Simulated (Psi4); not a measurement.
**[SiF3]− (SMILES F[Si-](F)F): SCS-DLPNO-MP2/def2-SV(P) (density fitting, density fitting for correlation, pno convergence tight)**

Aim: the energy change on altering one bond length of [SiF3]− at SCS-DLPNO-MP2/def2-SV(P) (density fitting, density fitting for correlation, pno convergence tight), from 2 runs. 

The calculation is run with Psi4 1.11.

3 further runs of the same task are left out: 1 that didn't finish, 2 set aside as unsound or not needed.

**1. The system as given**

[SiF3]−: 4 atoms, total charge -1, spin state singlet. As SMILES, `F[Si-](F)F`. The shape is that of a GFN2-xTB optimisation.

Bond lengths: Si1–F2 1.693 Å, Si1–F3 1.696 Å, Si1–F4 1.697 Å. Angles: F2–Si1–F3 93.7°, F2–Si1–F4 93.6°, F3–Si1–F4 93.7°.

**2. A single-point energy at SCS-DLPNO-MP2/def2-SV(P) (density fitting, density fitting for correlation, pno convergence tight)**

Input file f3si.xyz:

```xyz
4
F3Si
Si    -0.004470     0.005770     0.685050
F      1.428310    -0.030960    -0.216950
F     -0.687310     1.250250    -0.242810
F     -0.736530    -1.225060    -0.225300
```

Input file job.py:

```python
import psi4

psi4.set_memory('1600 MB')
psi4.set_num_threads(1)
psi4.set_output_file('run.log', False)

with open('f3si.xyz') as f:
    atoms = ''.join(f.readlines()[2:])
mol = psi4.geometry('-1 1\n' + atoms + 'symmetry c1\nno_reorient\nno_com')

psi4.set_options(dict(basis='def2-SV(P)', reference='rhf', scf_type='df', freeze_core=True, pno_convergence='tight'))

E = psi4.energy('scs-dlpno-mp2', molecule=mol)
print('E =', round(E, 9))
for k, v in sorted(psi4.core.scalar_variables().items()):
    print(f'{k:45s} {v:18.10f}')
```

The run is started by

```console
python job.py
```

run.log:

```text
h
    h
    h

    -----------------------------------------------------------------------

    Memory:     1.5 GiB
    Threads:    1
                ecpint, einsums, f̶o̶r̶t̶e̶, gauxc, gcp, g̶d̶m̶a̶, geometric, g̶p̶u̶_̶d̶f̶c̶c̶,
                i̶n̶t̶e̶g̶r̶a̶t̶o̶r̶x̶x̶, i̶p̶i̶, libefp, m̶d̶i̶, m̶p̶2̶d̶, m̶r̶c̶c̶, ooo,
                o̶p̶e̶n̶f̶e̶r̶m̶i̶o̶n̶p̶s̶i̶4̶, pcmsolver, p̶s̶i̶4̶f̶o̶c̶k̶c̶i̶, p̶s̶i̶x̶a̶s̶,
                p̶y̶e̶i̶n̶s̶u̶m̶s̶, r̶e̶s̶p̶, s̶i̶m̶i̶n̶t̶, s̶n̶s̶m̶p̶2̶,
                v̶2̶r̶d̶m̶_̶c̶a̶s̶s̶c̶f̶

   => Loading Basis Set <=

    Name: DEF2-SV(P)
    Role: ORBITAL
    Keyword: BASIS

         ---------------------------------------------------------
                                   SCF
                              RHF Reference
                        1 Threads,   1525 MiB Core
         ---------------------------------------------------------

  ==> Geometry <==

    Molecular point group: c1
    Full point group: C1

    Geometry (in Angstrom), charge = -1, multiplicity = 1:

       Center              X                  Y                   Z               Mass
    ------------   -----------------  -----------------  -----------------  -----------------
         SI          -0.004470000000     0.005770000000     0.685050000000    27.976926534650
         F            1.428310000000    -0.030960000000    -0.216950000000    18.998403162730
         F           -0.687310000000     1.250250000000    -0.242810000000    18.998403162730
         F           -0.736530000000    -1.225060000000    -0.225300000000    18.998403162730

  Running in c1 symmetry.

  Rotational constants: A =      0.22737  B =      0.22677  C =      0.14498 [cm^-1]
  Rotational constants: A =   6816.36892  B =   6798.47651  C =   4346.49710 [MHz]
  Nuclear repulsion =  169.961163950126291

  Charge       = -1
  Multiplicity = 1
  Electrons    = 42
  Nalpha       = 21
  Nbeta        = 21

  ==> Algorithm <==

  SCF Algorithm Type is DF.
  DIIS enabled.
  MOM disabled.
  Fractional occupation disabled.
  Guess Type is SAD.
  Energy threshold   = 1.00e-08
  Density threshold  = 1.00e-08
  Integral threshold = 1.00e-12

  ==> Primary Basis <==

  Basis Set: DEF2-SV(P)
    Blend: DEF2-SV(P)
    Number of shells: 26
    Number of basis functions: 60
    Number of Cartesian functions: 64
    Spherical Harmonics?: true
    Max angular momentum: 2

   => Loading Basis Set <=

    Name: (DEF2-SV(P) AUX)
    Role: JKFIT
    Keyword: DF_BASIS_SCF

  ==> Integral Setup <==

  DFHelper Memory: AOs need 0.011 GiB; user supplied 1.118 GiB.
  SCF_SUBTYPE=INCORE selected. In-core MEM_DF algorithm will be used.
  Using in-core AOs.

  ==> MemDFJK: Density-Fitted J/K Matrices <==

    J tasked:                   Yes
    K tasked:                   Yes
    wK tasked:                   No
    Memory [MiB]:              1144
    Algorithm:                 Core
    Schwarz Cutoff:           1E-12
    Mask sparsity (%):       0.4444
    Fitting Condition:        1E-10

   => Auxiliary Basis Set <=

  Basis Set: (DEF2-SV(P) AUX)
    Blend: DEF2-UNIVERSAL-JKFIT
    Number of shells: 113
    Number of basis functions: 359
    Number of Cartesian functions: 434
    Spherical Harmonics?: true
    Max angular momentum: 4

  Minimum eigenvalue in the overlap matrix is 4.5771344668E-02.
  Reciprocal condition number of the overlap matrix is 1.4114492855E-02.
    Using symmetric orthogonalization.

  ==> Pre-Iterations <==

  SCF Guess: Superposition of Atomic Densities via on-the-fly atomic UHF (no occupation information).

   -------------------------
    Irrep   Nso     Nmo
   -------------------------
     A         60      60
   -------------------------
    Total      60      60
   -------------------------

  ==> Iterations <==

                           Total Energy        Delta E     RMS |[F,P]|

   @DF-RHF iter SAD:  -585.73110304679642   -5.85731e+02   0.00000e+00
   @DF-RHF iter   1:  -587.00387378170649   -1.27277e+00   8.50424e-03 ADIIS/DIIS
   @DF-RHF iter   2:  -587.06299562158313   -5.91218e-02   5.22672e-03 ADIIS/DIIS
   @DF-RHF iter   3:  -587.09270423916735   -2.97086e-02   3.08751e-04 ADIIS/DIIS
   @DF-RHF iter   4:  -587.09302641227123   -3.22173e-04   5.74941e-05 DIIS
   @DF-RHF iter   5:  -587.09304261061129   -1.61983e-05   1.66117e-05 DIIS
   @DF-RHF iter   6:  -587.09304395760364   -1.34699e-06   2.94196e-06 DIIS
   @DF-RHF iter   7:  -587.09304399339032   -3.57867e-08   8.10334e-07 DIIS
   @DF-RHF iter   8:  -587.09304399484756   -1.45724e-09   2.95777e-07 DIIS
   @DF-RHF iter   9:  -587.09304399501582   -1.68257e-10   3.52805e-08 DIIS
   @DF-RHF iter  10:  -587.09304399501957   -3.75167e-12   4.96406e-09 DIIS
  Energy and wave function converged.

  ==> Post-Iterations <==

    Orbital Energies [Eh]
    ---------------------

    Doubly Occupied:

       1A    -68.599414     2A    -26.022855     3A    -26.022346
       4A    -26.021964     5A     -5.953482     6A     -4.062637
       7A     -4.062615     8A     -4.060061     9A     -1.316430
      10A     -1.283900    11A     -1.283143    12A     -0.539721
      13A     -0.455221    14A     -0.455047    15A     -0.438673
      16A     -0.412049    17A     -0.411923    18A     -0.376295
      19A     -0.375949    20A     -0.368704    21A     -0.122744

    Virtual:

      22A      0.381599    23A      0.381772    24A      0.514326
      25A      0.561017    26A      0.834918    27A      0.835198
      28A      0.877488    29A      0.966069    30A      0.966376
      31A      0.981290    32A      1.229512    33A      1.230758
      34A      1.693080    35A      1.693406    36A      1.706301
      37A      1.739707    38A      1.739965    39A      1.825009
      40A      1.866191    41A      1.911868    42A      1.912238
      43A      2.182989    44A      2.183859    45A      2.357359
      46A      3.667778    47A      3.685536    48A      3.685935
      49A      3.699876    50A      3.700511    51A      3.700962
      52A      3.703234    53A      3.707271    54A      3.707823
      55A      3.838367    56A      3.838577    57A      3.860870
      58A      4.020503    59A      4.145321    60A      4.146580

    Final Occupation by Irrep:
              A
    DOCC [    21 ]
    NA   [    21 ]
    NB   [    21 ]

  @DF-RHF Final Energy:  -587.09304399501957

   => Energetics <=

    Nuclear Repulsion Energy =            169.9611639501262914
    One-Electron Energy =               -1168.8180760139005088
    Two-Electron Energy =                 411.7638680687546184
    Total Energy =                       -587.0930439950195705

Computation Completed

Properties will be evaluated at   0.000000,   0.000000,   0.000000 [a0]

Properties computed using the SCF density matrix

 Multipole Moments:

 ------------------------------------------------------------------------------------
     Multipole            Electronic (a.u.)      Nuclear  (a.u.)        Total (a.u.)
 ------------------------------------------------------------------------------------

 L = 1.  Multiply by 2.5417464519 to convert [e a0] to [Debye]
 Dipole X            :          0.0483240           -0.0422354            0.0060886
 Dipole Y            :         -0.0534149            0.0545186            0.0011037
 Dipole Z            :         -6.6098885            6.4726143           -0.1372741
 Magnitude           :                                                    0.1374135

 ------------------------------------------------------------------------------------

	total time  =          1 seconds =       0.02 minutes

  //>>>>>>>>>>>>>>>>>>>>>>>>>>>>>>>>>>>//
  //             DLPNO-MP2             //
  //<<<<<<<<<<<<<<<<<<<<<<<<<<<<<<<<<<<//

   => Loading Basis Set <=

    Name: (DEF2-SV(P) AUX)
    Role: RIFIT
    Keyword: DF_BASIS_MP2

   --------------------------------------------
                     DLPNO-MP2
   --------------------------------------------

  DLPNO convergence set to TIGHT.

  Detailed DLPNO thresholds and cutoffs:
    T_CUT_DO     = 5.000e-03
    T_CUT_PNO    = 1.000e-09
    T_CUT_DO_IJ  = 1.000e-05
    T_CUT_PRE    = 1.000e-06
    T_CUT_DO_PRE = 3.000e-02
    T_CUT_MKN    = 1.000e-03
    T_CUT_CLMO   = 1.000e-04
    T_CUT_CPAO   = 1.000e-04
    S_CUT        = 1.000e-08
    F_CUT        = 1.000e-05

  ==> Boys Localizer <==

    Convergence =   1.000E-12
    Maxiter     =        1000

    Iteration                   Metric       Residual
    @Boys    0   1.2105904808257844E+01              -
    @Boys    1   7.7958771597070040E+01   5.439731E+00
    @Boys    2   9.4657789897009565E+01   2.142032E-01
    @Boys    3   9.5720805425256003E+01   1.123009E-02
    @Boys    4   9.5746300866065752E+01   2.663521E-04
    @Boys    5   9.5752599628132160E+01   6.578596E-05
    @Boys    6   9.5755110196955386E+01   2.621933E-05
    @Boys    7   9.5756137731400258E+01   1.073086E-05
    @Boys    8   9.5757019679637168E+01   9.210357E-06
    @Boys    9   9.5757411805706155E+01   4.095011E-06
    @Boys   10   9.5757677741327086E+01   2.777181E-06
    @Boys   11   9.5757920637355383E+01   2.536570E-06
    @Boys   12   9.5758065082170049E+01   1.508437E-06
    @Boys   13   9.5758211758322560E+01   1.531737E-06
    @Boys   14   9.5758373911732406E+01   1.693363E-06
    @Boys   15   9.5758500297963394E+01   1.319845E-06
    @Boys   16   9.5758615860827518E+01   1.206816E-06
    @Boys   17   9.5758707987419442E+01   9.620710E-07
    @Boys   18   9.5758812736558610E+01   1.093886E-06
    @Boys   19   9.5758901181547145E+01   9.236224E-07
    @Boys   20   9.5759046245057618E+01   1.514883E-06
    @Boys   21   9.5759194044365543E+01   1.543450E-06
    @Boys   22   9.5759334265648789E+01   1.464311E-06
    @Boys   23   9.5759448957169397E+01   1.197706E-06
    @Boys   24   9.5759585934298698E+01   1.430429E-06
    @Boys   25   9.5759680465476393E+01   9.871720E-07
    @Boys   26   9.5759777246933169E+01   1.010670E-06
    @Boys   27   9.5759857773958302E+01   8.409274E-07
[... 228 lines of this table left out ...]
    @Boys  256   9.5768536691821510E+01   2.790427E-12
    @Boys  257   9.5768536692097726E+01   2.884208E-12
    @Boys  258   9.5768536692294006E+01   2.049528E-12
    @Boys  259   9.5768536692483707E+01   1.980825E-12
    @Boys  260   9.5768536692686212E+01   2.114522E-12
    @Boys  261   9.5768536692847505E+01   1.684198E-12
    @Boys  262   9.5768536692974280E+01   1.323765E-12
    @Boys  263   9.5768536693164876E+01   1.990173E-12
    @Boys  264   9.5768536693323711E+01   1.658527E-12
    @Boys  265   9.5768536693424949E+01   1.057113E-12
    @Boys  266   9.5768536693543552E+01   1.238442E-12
    @Boys  267   9.5768536693657396E+01   1.188732E-12
    @Boys  268   9.5768536693744778E+01   9.124348E-13

    Boys Localizer converged.

  ==> Forming Local MO Domains <==

    Auxiliary BFs per Local MO:
      Average =  161 AUX BFs (3 atoms)
      Min     =  110 AUX BFs (2 atoms)
      Max     =  206 AUX BFs (4 atoms)

    Projected AOs per Local MO:
      Average =   60 PAOs (4 atoms)
      Min     =   60 PAOs (4 atoms)
      Max     =   60 PAOs (4 atoms)

    Local MOs per Local MO:
      Average =   13 LMOs
      Min     =   13 LMOs
      Max     =   13 LMOs

    Screened 0 of 169 LMO pairs (0.00 %)
             0 pairs met overlap criteria
             13 pairs met energy criteria

    Screened LMO pair energy =  0.000000000000

  ==> Merging LMO Domains into LMO Pair Domains <==

    Auxiliary BFs per Local MO pair:
      Average =  192 AUX BFs (3 atoms)
      Min     =  110 AUX BFs (2 atoms)
      Max     =  206 AUX BFs (4 atoms)

    Local MOs per Local MO pair:
      Average =   13 LMOs
      Min     =   13 LMOs
      Max     =   13 LMOs

    Projected AOs per Local MO pair:
      Average =   60 PAOs (4 atoms)
      Min     =   60 PAOs (4 atoms)
      Max     =   60 PAOs (4 atoms)

    Coefficient sparsity in AO -> LMO transform:   0.00 %
    Coefficient sparsity in AO -> PAO transform:   0.00 %
    Coefficient sparsity in combined transforms:   0.00 %

    Storing transformed LMO/PAO integrals in sparse format.
    Required memory: 0.001 GiB (0.00 % reduction from dense format)

  ==> Transforming 3-Index Integrals to LMO/PAO basis <==

  ==> Forming Pair Natural Orbitals <==

    Natural Orbitals per Local MO pair:
      Avg:  28 NOs
      Min:  21 NOs
      Max:  39 NOs

    PNO truncation energy = -0.000001744686

  ==> Local MP2 <==

    E_CONVERGENCE = 1.00e-06
    R_CONVERGENCE = 1.00e-06

                     Corr. Energy    Delta E     Max R
  @LMP2 iter   0:  -0.637867899749 -6.379e-01  9.396e-04
  @LMP2 iter   1:  -0.644887292594 -7.019e-03  2.818e-04
  @LMP2 iter   2:  -0.645144199356 -2.569e-04  5.578e-05
  @LMP2 iter   3:  -0.645165884676 -2.169e-05  1.450e-05
  @LMP2 iter   4:  -0.645166989873 -1.105e-06  2.288e-06
  @LMP2 iter   5:  -0.645167029868 -3.999e-08  5.878e-07

  Total DLPNO-MP2 Correlation Energy:  -0.645168774554
    MP2 Correlation Energy:            -0.645167029868
    LMO Truncation Correction:          0.000000000000
    PNO Truncation Correction:         -0.000001744686

	total time  =          0 seconds =       0.00 minutes
```

The script printed:

```text
E = -587.714115944
CURRENT CORRELATION ENERGY                         -0.6210719491
CURRENT ENERGY                                   -587.7141159441
CURRENT REFERENCE ENERGY                         -587.0930439950
CUSTOM SCS-MP2 CORRELATION ENERGY                  -0.6210719491
CUSTOM SCS-MP2 TOTAL ENERGY                      -587.7141159441
DD SOLVATION ENERGY                                 0.0000000000
HF KINETIC ENERGY                                 586.5467542213
HF POTENTIAL ENERGY                             -1173.6397982163
HF TOTAL ENERGY                                  -587.0930439950
HF VIRIAL RATIO                                     2.0009313661
MP2 CORRELATION ENERGY                             -0.6451687746
MP2 DOUBLES ENERGY                                 -0.6451687746
MP2 OPPOSITE-SPIN CORRELATION ENERGY               -0.4684795819
MP2 SAME-SPIN CORRELATION ENERGY                   -0.1766893526
MP2 SINGLES ENERGY                                  0.0000000000
MP2 TOTAL ENERGY                                 -587.7382127696
NUCLEAR REPULSION ENERGY                          169.9611639501
ONE-ELECTRON ENERGY                             -1168.8180760139
PCM POLARIZATION ENERGY                             0.0000000000
PE ENERGY                                           0.0000000000
SCF ITERATION ENERGY                             -587.0930439950
SCF ITERATIONS                                     10.0000000000
SCF TOTAL ENERGY                                 -587.0930439950
SCS-MP2 CORRELATION ENERGY                         -0.6210719491
SCS-MP2 TOTAL ENERGY                             -587.7141159441
TWO-ELECTRON ENERGY                               411.7638680688
```

Wall time 2.4 s (1 thread of Intel Xeon Platinum 8488C (Sapphire Rapids), shared host); peak memory 0.23 GiB.

(Part 1 of 2 ends here.)
